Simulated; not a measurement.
# Ca2F: a trial structure relaxed

Where does Ca2F go from the start given, marcasite type (Pnnm, No. 58)?

Method: DFT r2SCAN, scalar-relativistic, plane waves, PAW.

2 further runs of the same task are left out: 2 set aside as unsound or not needed.

### 1 Starting point

Symmetry: Pnnm, No. 58, orthorhombic system. The conventional cell has a = 5.619 Å, b = 6.858 Å, c = 4.281 Å, α = 90.00°, β = 90.00°, γ = 90.00°. Ca (site symmetry m) is surrounded by 1 Ca at 2.80 Å and 3 F at 2.83 to 2.85 Å. F (site symmetry 2/m) has 6 Ca at 2.83 to 2.85 Å as nearest neighbours.

As a file:

```cif
data_structure
_symmetry_space_group_name_H-M 'P 1'
_symmetry_Int_Tables_number 1
_cell_length_a 5.6188
_cell_length_b 6.8577
_cell_length_c 4.2810
_cell_angle_alpha 90.000
_cell_angle_beta 90.000
_cell_angle_gamma 90.000
_cell_volume 164.95
loop_
_atom_site_label
_atom_site_type_symbol
_atom_site_fract_x
_atom_site_fract_y
_atom_site_fract_z
_atom_site_occupancy
Ca1 Ca 0.20040 0.37870 0.00000 1
Ca2 Ca 0.79960 0.62130 0.00000 1
Ca3 Ca 0.70040 0.12130 0.50000 1
Ca4 Ca 0.29960 0.87870 0.50000 1
F1 F 0.00000 0.00000 0.00000 1
F2 F 0.50000 0.50000 0.50000 1
```

This is candidate A: marcasite type (Pnnm, No. 58).

### 2 Probe: one point at the start (candidate A)

input.yaml reads:

```yaml
crystal:
  lattice:
    - [5.618771767, 0.0, 0.0]
    - [0.0, 6.8576675803, 0.0]
    - [0.0, 0.0, 4.2810171246]
  atoms:
    - { symbol: Ca, position: [0.2004, 0.3787, 0.0] }
    - { symbol: Ca, position: [0.7996, 0.6213, 0.0] }
    - { symbol: Ca, position: [0.7004, 0.1213, 0.5] }
    - { symbol: Ca, position: [0.2996, 0.8787, 0.5] }
    - { symbol: F, position: [0.0, 0.0, 0.0] }
    - { symbol: F, position: [0.5, 0.5, 0.5] }
basis:
  ecutwfc: 500
kpoints:
  mp_grid: { grid: [4, 4, 4] }
hamiltonian:
  xc: r2scan
scf:
  occupations: { method: gaussian, width: 0.1 }
  lower_state_search: "off"
output:
  forces: true
  stress: true
  eigenvalues: true
```

Command:

```sh
> dft run input.yaml --threads 1 --pin off --max-ram 3072MiB --backend cpu --events-out ev --progress --plain --runs-dir out
```

Log (excerpt; [...] marks lines left out):

```text
[...]
SCF converged after 8 iterations
Free energy (F): -8907.995435 eV
[...]
E sigma→0 (E₀):  -8907.975362 eV
Entropy (-TS):   -0.040146 eV (-6.691 meV/atom)
Fermi energy:    6.109205 eV
[...]
--- Forces (eV/Å), atoms counted from 1 ---
  atom   1  Ca     1.97221039    -1.55682736     0.00000000
  atom   2  Ca    -1.97221039     1.55682736     0.00000000
  atom   3  Ca     1.97221039     1.55682736     0.00000000
  atom   4  Ca    -1.97221039    -1.55682736     0.00000000
  atom   5  F     -0.00000000     0.00000000     0.00000000
  atom   6  F      0.00000000     0.00000000     0.00000000
[...]
--- Stress (GPa, compression-positive) ---
        6.651619       0.000000       0.000000
        0.000000      -0.035507       0.000000
        0.000000       0.000000     -10.071412
  P = ⅓ Tr σ = -1.1518 GPa (-11.518 kbar)
--- Band table (eV; the first three rows and the last of 27) ---
[...]
```

It took 24 s on 1 thread of Arm Neoverse V1, shared host; peak memory 0.76 GiB.

Read-out: pressure -1.2 GPa, largest force 2.51 eV/Å, gap on this mesh none (metal). Stress or forces are large, so a loose relaxation on a coarse mesh comes first.

[end of part 1 of 4]
